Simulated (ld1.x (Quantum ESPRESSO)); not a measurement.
# Zn: generating and testing a PAW potential, part 2 of 2

Aim: build the potential from the settings below, then test how well it stands in for the atom: other configurations, scattering, ghost states and the plane-wave cutoff that it needs.

ld1.x (Quantum ESPRESSO) 7.5; PBEsol, scalar-relativistic. Earlier steps stand in the parts before.

## 3. Configuration tests

Input file Zn.test.in:

```
 &input
   title='Zn', zed=30., rel=1, dft='PBESOL', iswitch=2,
   config='[Ar] 3d10 4s2 4p0'
 /
 &test
   file_pseudo='Zn.UPF', nconf=8,
   configts(1)='3s2 3p6 3d10 4s2 4p0',
   configts(2)='3s2 3p6 3d10 4s1 4p0',
   configts(3)='3s2 3p6 3d10 4s0 4p0',
   configts(4)='3s2 3p6 3d9 4s0 4p0',
   configts(5)='3s2 3p6 3d10 4s1.5 4p0',
   configts(6)='3s2 3p6 3d8 4s0 4p0',
   configts(7)='3s2 3p6 3d9 4s2 4p0',
   configts(8)='3s2 3p6 3d10 4s1 4p1'
 /
```

Run with:

```sh
$ ld1.x < Zn.test.in > Zn.test.out
```

Zn.test.out, the pseudopotential blocks, each with the warnings that came before it:

```text
     ---------------------- Testing the pseudopotential ----------------------

     Zn
     scalar relativistic calculation

     atomic number is 30.00   valence charge is 20.00
     dft =SLA  PW   PSX  PSC   lsd =0 sic =0 latt =0  beta=0.20 tr2=1.0E-14
     mesh =1201 r(mesh) =  99.36527 xmin = -7.00 dx = 0.01250

     n l     nl             e AE (Ry)        e PS (Ry)    De AE-PS (Ry)
     1 0     3S   1( 2.00)       -9.47565       -9.47560       -0.00005
     2 1     3P   1( 6.00)       -6.11918       -6.11910       -0.00008
     3 2     3D   1(10.00)       -0.74737       -0.74733       -0.00004
     2 0     4S   1( 2.00)       -0.44082       -0.44081       -0.00001
     3 1     4P   1( 0.00)       -0.07904       -0.07904        0.00000

     eps = 3.9E-16  iter =  8

     Etot =   -3589.203378 Ry,   -1794.601689 Ha,  -48833.599715 eV
     Etotps =  -547.000160 Ry,    -273.500080 Ha,   -7442.316321 eV

     Ekin =     502.727769 Ry,     251.363885 Ha,    6839.959752 eV
     Encl =   -1312.183985 Ry,    -656.091992 Ha,  -17853.172620 eV
     Ehrt =     402.592864 Ry,     201.296432 Ha,    5477.554961 eV
     Ecxc =    -140.136809 Ry,     -70.068404 Ha,   -1906.658414 eV
     (Ecc =     -47.506815 Ry,     -23.753408 Ha,    -646.363150 eV)

     ---------------------- End of pseudopotential test ----------------------

     ---------------------- Testing the pseudopotential ----------------------

     Zn
     scalar relativistic calculation

     atomic number is 30.00   valence charge is 20.00
     dft =SLA  PW   PSX  PSC   lsd =0 sic =0 latt =0  beta=0.20 tr2=1.0E-14
     mesh =1201 r(mesh) =  99.36527 xmin = -7.00 dx = 0.01250

     n l     nl             e AE (Ry)        e PS (Ry)    De AE-PS (Ry)
     1 0     3S   1( 2.00)      -10.18654      -10.18641       -0.00013
     2 1     3P   1( 6.00)       -6.83114       -6.83108       -0.00006
     3 2     3D   1(10.00)       -1.45468       -1.45458       -0.00011
     2 0     4S   1( 1.00)       -1.02785       -1.02787        0.00002
     3 1     4P   1( 0.00)       -0.56657       -0.56657       -0.00000

     eps = 6.9E-16  iter = 13

     Etot =   -3588.475779 Ry,   -1794.237890 Ha,  -48823.700231 eV
     Etotps =  -546.272464 Ry,    -273.136232 Ha,   -7432.415505 eV
     dEtot_ae =       0.727599 Ry
     dEtot_ps =       0.727697 Ry,   Delta E=      -0.000098 Ry

     Ekin =     502.033888 Ry,     251.016944 Ha,    6830.519018 eV
     Encl =   -1297.405644 Ry,    -648.702822 Ha,  -17652.103053 eV
     Ehrt =     388.817917 Ry,     194.408959 Ha,    5290.137264 eV
     Ecxc =    -139.718625 Ry,     -69.859312 Ha,   -1900.968734 eV
     (Ecc =     -47.506815 Ry,     -23.753408 Ha,    -646.363150 eV)

     ---------------------- End of pseudopotential test ----------------------

     ---------------------- Testing the pseudopotential ----------------------

     Zn
     scalar relativistic calculation

     atomic number is 30.00   valence charge is 20.00
     dft =SLA  PW   PSX  PSC   lsd =0 sic =0 latt =0  beta=0.20 tr2=1.0E-14
     mesh =1201 r(mesh) =  99.36527 xmin = -7.00 dx = 0.01250

     n l     nl             e AE (Ry)        e PS (Ry)    De AE-PS (Ry)
     1 0     3S   1( 2.00)      -11.00698      -11.00683       -0.00014
     2 1     3P   1( 6.00)       -7.65251       -7.65261        0.00010
     3 2     3D   1(10.00)       -2.26633       -2.26619       -0.00014
     2 0     4S   1( 0.00)       -1.67795       -1.67806        0.00011
     3 1     4P   1( 0.00)       -1.13417       -1.13421        0.00004

     eps = 3.7E-15  iter = 13

     Etot =   -3587.127202 Ry,   -1793.563601 Ha,  -48805.351898 eV
     Etotps =  -544.923676 Ry,    -272.461838 Ha,   -7414.064310 eV
     dEtot_ae =       2.076176 Ry
     dEtot_ps =       2.076484 Ry,   Delta E=      -0.000308 Ry

     Ekin =     500.697708 Ry,     250.348854 Ha,    6812.339366 eV
     Encl =   -1280.012327 Ry,    -640.006164 Ha,  -17415.454917 eV
     Ehrt =     373.673439 Ry,     186.836720 Ha,    5084.086141 eV
     Ecxc =    -139.282496 Ry,     -69.641248 Ha,   -1895.034901 eV
     (Ecc =     -47.506815 Ry,     -23.753408 Ha,    -646.363150 eV)

     ---------------------- End of pseudopotential test ----------------------

     ---------------------- Testing the pseudopotential ----------------------

     Zn
     scalar relativistic calculation

     atomic number is 30.00   valence charge is 20.00
     dft =SLA  PW   PSX  PSC   lsd =0 sic =0 latt =0  beta=0.20 tr2=1.0E-14
     mesh =1201 r(mesh) =  99.36527 xmin = -7.00 dx = 0.01250

     n l     nl             e AE (Ry)        e PS (Ry)    De AE-PS (Ry)
     1 0     3S   1( 2.00)      -12.54750      -12.54737       -0.00014
     2 1     3P   1( 6.00)       -9.17772       -9.17652       -0.00121
     3 2     3D   1( 9.00)       -3.72556       -3.72537       -0.00019
     2 0     4S   1( 0.00)       -2.59338       -2.59447        0.00109
     3 1     4P   1( 0.00)       -1.93722       -1.94265        0.00543  !

     eps = 3.1E-15  iter = 12

     Etot =   -3584.149866 Ry,   -1792.074933 Ha,  -48764.843178 eV
     Etotps =  -541.946348 Ry,    -270.973174 Ha,   -7373.555707 eV
     dEtot_ae =       5.053512 Ry
     dEtot_ps =       5.053812 Ry,   Delta E=      -0.000300 Ry

     Ekin =     497.587294 Ry,     248.793647 Ha,    6770.020021 eV
     Encl =   -1248.788884 Ry,    -624.394442 Ha,  -16990.638337 eV
     Ehrt =     347.159248 Ry,     173.579624 Ha,    4723.342194 eV
     Ecxc =    -137.904006 Ry,     -68.952003 Ha,   -1876.279585 eV
     (Ecc =     -47.506815 Ry,     -23.753408 Ha,    -646.363150 eV)

     ---------------------- End of pseudopotential test ----------------------

     ---------------------- Testing the pseudopotential ----------------------

     Zn
     scalar relativistic calculation

     atomic number is 30.00   valence charge is 20.00
     dft =SLA  PW   PSX  PSC   lsd =0 sic =0 latt =0  beta=0.20 tr2=1.0E-14
     mesh =1201 r(mesh) =  99.36527 xmin = -7.00 dx = 0.01250

     n l     nl             e AE (Ry)        e PS (Ry)    De AE-PS (Ry)
     1 0     3S   1( 2.00)       -9.81539       -9.81530       -0.00009
     2 1     3P   1( 6.00)       -6.45945       -6.45937       -0.00008
     3 2     3D   1(10.00)       -1.08586       -1.08579       -0.00007
     2 0     4S   1( 1.50)       -0.72436       -0.72436        0.00000
     3 1     4P   1( 0.00)       -0.30877       -0.30876       -0.00000

     eps = 9.7E-16  iter = 13

     Etot =   -3588.913068 Ry,   -1794.456534 Ha,  -48829.649846 eV
     Etotps =  -546.709815 Ry,    -273.354908 Ha,   -7438.365972 eV
     dEtot_ae =       0.290310 Ry
     dEtot_ps =       0.290345 Ry,   Delta E=      -0.000035 Ry

     Ekin =     502.456224 Ry,     251.228112 Ha,    6836.265190 eV
     Encl =   -1305.159028 Ry,    -652.579514 Ha,  -17757.593207 eV
     Ehrt =     395.926494 Ry,     197.963247 Ha,    5386.854380 eV
     Ecxc =    -139.933506 Ry,     -69.966753 Ha,   -1903.892335 eV
     (Ecc =     -47.506815 Ry,     -23.753408 Ha,    -646.363150 eV)

     ---------------------- End of pseudopotential test ----------------------

     Warning: n=2, l=1 expected 0 nodes, found 1
     ---------------------- Testing the pseudopotential ----------------------

     Zn
     scalar relativistic calculation

     atomic number is 30.00   valence charge is 20.00
     dft =SLA  PW   PSX  PSC   lsd =0 sic =0 latt =0  beta=0.20 tr2=1.0E-14
     mesh =1201 r(mesh) =  99.36527 xmin = -7.00 dx = 0.01250

     n l     nl             e AE (Ry)        e PS (Ry)    De AE-PS (Ry)
     1 0     3S   1( 2.00)      -14.28922      -14.28971        0.00049
     2 1     3P   1( 6.00)      -10.90032      -10.89672       -0.00360
     3 2     3D   1( 8.00)       -5.38835       -5.38821       -0.00014
     2 0     4S   1( 0.00)       -3.61692       -3.62529        0.00836  !
     3 1     4P   1( 0.00)       -2.85998       -2.89319        0.03321  !

     eps = 8.8E-15  iter = 21

     Etot =   -3579.609029 Ry,   -1789.804514 Ha,  -48703.061946 eV
     Etotps =  -537.405360 Ry,    -268.702680 Ha,   -7311.772417 eV
     dEtot_ae =       9.594349 Ry
     dEtot_ps =       9.594800 Ry,   Delta E=      -0.000451 Ry

     Ekin =     492.542545 Ry,     246.271273 Ha,    6701.382722 eV
     Encl =   -1212.405420 Ry,    -606.202710 Ha,  -16495.616079 eV
     Ehrt =     318.711243 Ry,     159.355621 Ha,    4336.287367 eV
     Ecxc =    -136.253729 Ry,     -68.126865 Ha,   -1853.826428 eV
     (Ecc =     -47.506815 Ry,     -23.753408 Ha,    -646.363150 eV)

     ---------------------- End of pseudopotential test ----------------------

     ---------------------- Testing the pseudopotential ----------------------

     Zn
     scalar relativistic calculation

     atomic number is 30.00   valence charge is 20.00
     dft =SLA  PW   PSX  PSC   lsd =0 sic =0 latt =0  beta=0.20 tr2=1.0E-14
     mesh =1201 r(mesh) =  99.36527 xmin = -7.00 dx = 0.01250

     n l     nl             e AE (Ry)        e PS (Ry)    De AE-PS (Ry)
     1 0     3S   1( 2.00)      -10.73501      -10.73235       -0.00266
     2 1     3P   1( 6.00)       -7.36605       -7.36051       -0.00554  !
     3 2     3D   1( 9.00)       -1.93657       -1.93426       -0.00230
     2 0     4S   1( 2.00)       -1.17029       -1.17024       -0.00005
     3 1     4P   1( 0.00)       -0.65881       -0.66161        0.00280

     eps = 8.5E-15  iter = 28

     Etot =   -3587.885309 Ry,   -1793.942655 Ha,  -48815.666476 eV
     Etotps =  -545.682829 Ry,    -272.841415 Ha,   -7424.393117 eV
     dEtot_ae =       1.318069 Ry
     dEtot_ps =       1.317331 Ry,   Delta E=       0.000738 Ry

     Ekin =     501.402903 Ry,     250.701451 Ha,    6821.934024 eV
     Encl =   -1287.623577 Ry,    -643.811788 Ha,  -17519.011243 eV
     Ehrt =     379.542379 Ry,     189.771189 Ha,    5163.937135 eV
     Ecxc =    -139.004534 Ry,     -69.502267 Ha,   -1891.253033 eV
     (Ecc =     -47.506815 Ry,     -23.753408 Ha,    -646.363150 eV)

     ---------------------- End of pseudopotential test ----------------------

     ---------------------- Testing the pseudopotential ----------------------

     Zn
     scalar relativistic calculation

     atomic number is 30.00   valence charge is 20.00
     dft =SLA  PW   PSX  PSC   lsd =0 sic =0 latt =0  beta=0.20 tr2=1.0E-14
     mesh =1201 r(mesh) =  99.36527 xmin = -7.00 dx = 0.01250

     n l     nl             e AE (Ry)        e PS (Ry)    De AE-PS (Ry)
     1 0     3S   1( 2.00)       -9.64002       -9.63852       -0.00149
     2 1     3P   1( 6.00)       -6.28402       -6.28099       -0.00303
     3 2     3D   1(10.00)       -0.90851       -0.90720       -0.00131
     2 0     4S   1( 1.00)       -0.54469       -0.54431       -0.00038
     3 1     4P   1( 1.00)       -0.15388       -0.15409        0.00021

     eps = 2.4E-15  iter = 16

     Etot =   -3588.826618 Ry,   -1794.413309 Ha,  -48828.473630 eV
     Etotps =  -546.623586 Ry,    -273.311793 Ha,   -7437.192768 eV
     dEtot_ae =       0.376760 Ry
     dEtot_ps =       0.376574 Ry,   Delta E=       0.000186 Ry

     Ekin =     502.274749 Ry,     251.137375 Ha,    6833.796103 eV
     Encl =   -1308.348165 Ry,    -654.174083 Ha,  -17800.983632 eV
     Ehrt =     399.458263 Ry,     199.729131 Ha,    5434.906539 eV
     Ecxc =    -140.008433 Ry,     -70.004217 Ha,   -1904.911779 eV
     (Ecc =     -47.506815 Ry,     -23.753408 Ha,    -646.363150 eV)

     ---------------------- End of pseudopotential test ----------------------
```

Excitation and ionisation energies from 3s2 3p6 3d10 4s2 4p0, with the error of the potential. A star marks tests that logged a warning.

| valence configuration | charge | ΔE all-electron (eV) | error AE − PS (meV) |
| --- | --- | --- | --- |
| 3s2 3p6 3d10 4s1 4p0 | +1 | 9.899 | -1.3 |
| 3s2 3p6 3d10 4s0 4p0 | +2 | 28.248 | -4.2 |
| 3s2 3p6 3d9 4s0 4p0 | +3 | 68.757 | -4.1 |
| 3s2 3p6 3d10 4s1.5 4p0 | +0.5 | 3.950 | -0.5 |
| 3s2 3p6 3d8 4s0 4p0 * | +4 | 130.538 | -6.1 |
| 3s2 3p6 3d9 4s2 4p0 | +1 | 17.933 | +10 |
| 3s2 3p6 3d10 4s1 4p1 | 0 | 5.126 | +2.5 |

## 4. Does it scatter like the atom?

Taken from the files of the generation run. The phase is arctan(r·u′/u) with u = r·R, unwrapped, with energies in Ry. A pole is an energy at which the radial function vanishes at the test radius. The pseudo phase is shifted by a multiple of π to meet the all-electron one at the reference energy. Levels narrower than the energy grid can be missing from the poles. Left out: s, where the overlap operator is not positive , so their phases aren't trusted. The last column is the largest difference on the grid between −1 and +1 Ry.

| channel | radius (bohr) | reference (Ry) | poles AE | poles PS | window around the reference with phases within 0.05 rad (Ry) | largest difference near zero (rad) |
| --- | --- | --- | --- | --- | --- | --- |
| p | 1.56 | -0.08 | -5.82 | -5.82 | below 2.2 | 0.004 |
| d | 1.56 | -0.75 | -0.03 | -0.03 | the whole range | 0.000 |

Phases (rad) along the scan:

```csv
E (Ry),p AE,p PS,d AE,d PS
-11.00,1.355,1.352,1.381,1.381
-10.52,1.347,1.344,1.376,1.376
-10.04,1.339,1.335,1.372,1.372
-9.56,1.329,1.325,1.367,1.367
-9.08,1.316,1.313,1.362,1.362
-8.60,1.300,1.296,1.356,1.356
-8.12,1.278,1.274,1.350,1.350
-7.64,1.243,1.238,1.343,1.343
-7.16,1.173,1.167,1.335,1.335
-6.68,0.929,0.921,1.327,1.327
-6.20,-1.099,-1.099,1.317,1.317
-5.72,-1.609,-1.610,1.306,1.306
-5.24,-1.708,-1.710,1.294,1.294
-4.76,-1.756,-1.758,1.278,1.278
-4.28,-1.787,-1.789,1.260,1.260
-3.80,-1.813,-1.815,1.237,1.237
-3.32,-1.837,-1.839,1.207,1.207
-2.84,-1.861,-1.863,1.164,1.164
-2.36,-1.886,-1.887,1.096,1.096
-1.88,-1.913,-1.915,0.968,0.968
-1.40,-1.945,-1.946,0.620,0.619
-0.92,-1.983,-1.983,-0.579,-0.579
-0.44,-2.028,-2.029,-1.367,-1.367
0.04,-2.086,-2.086,-1.593,-1.592
0.52,-2.160,-2.160,-1.698,-1.698
1.00,-2.260,-2.263,-1.768,-1.768
1.48,-2.398,-2.410,-1.824,-1.824
1.96,-2.597,-2.627,-1.877,-1.877
2.44,-2.875,-2.944,-1.933,-1.933
2.92,-3.226,-3.347,-1.998,-1.998
3.40,-3.582,-3.733,-2.078,-2.078
3.88,-3.871,-4.022,-2.184,-2.183
4.36,-4.078,-4.218,-2.332,-2.330
4.84,-4.223,-4.353,-2.550,-2.546
```

## 5. Plane-wave convergence, by spherical Bessel functions

This step uses the generator's waves and projectors in a separate script. Basis: spherical Bessel functions vanishing at 20 bohr, q² up to the cutoff; potential fixed at the reference.

No cutoffs are read. The overlap operator is not positive in s (lowest eigenvalue -0.047), so the test is not defined there. The ghost test is not conclusive.

## 6. Results

This closing draws on all 2 parts.

| quantity | value |
| --- | --- |
| cutoffs | not determined |
| bound ghosts | not determined |
| largest test error (AE − PS) | +10 meV, for 3s2 3p6 3d9 4s2 4p0 |
| largest phase difference near zero energy, channels read | 0.004 rad |
| lowest eigenvalue of the overlap (Bessel basis) | -0.047 (s) |

What this shows: The overlap operator is not positive definite in s, so a plane-wave run would break down once the basis is large enough. By total energies transferability is good: the largest error is 10 meV on 17.9 eV, for 3s2 3p6 3d9 4s2 4p0. No cutoffs are read. Ghosts could not be judged. Near zero energy the phases of the channels with partial waves that could be evaluated agree within 0.004 rad. All of this concerns the isolated atom, not yet a solid.

Run time: the calculation behind this needed 2.1 s of wall time on one thread of Arm Neoverse V1. The machine was shared with other jobs, which can slow a run.
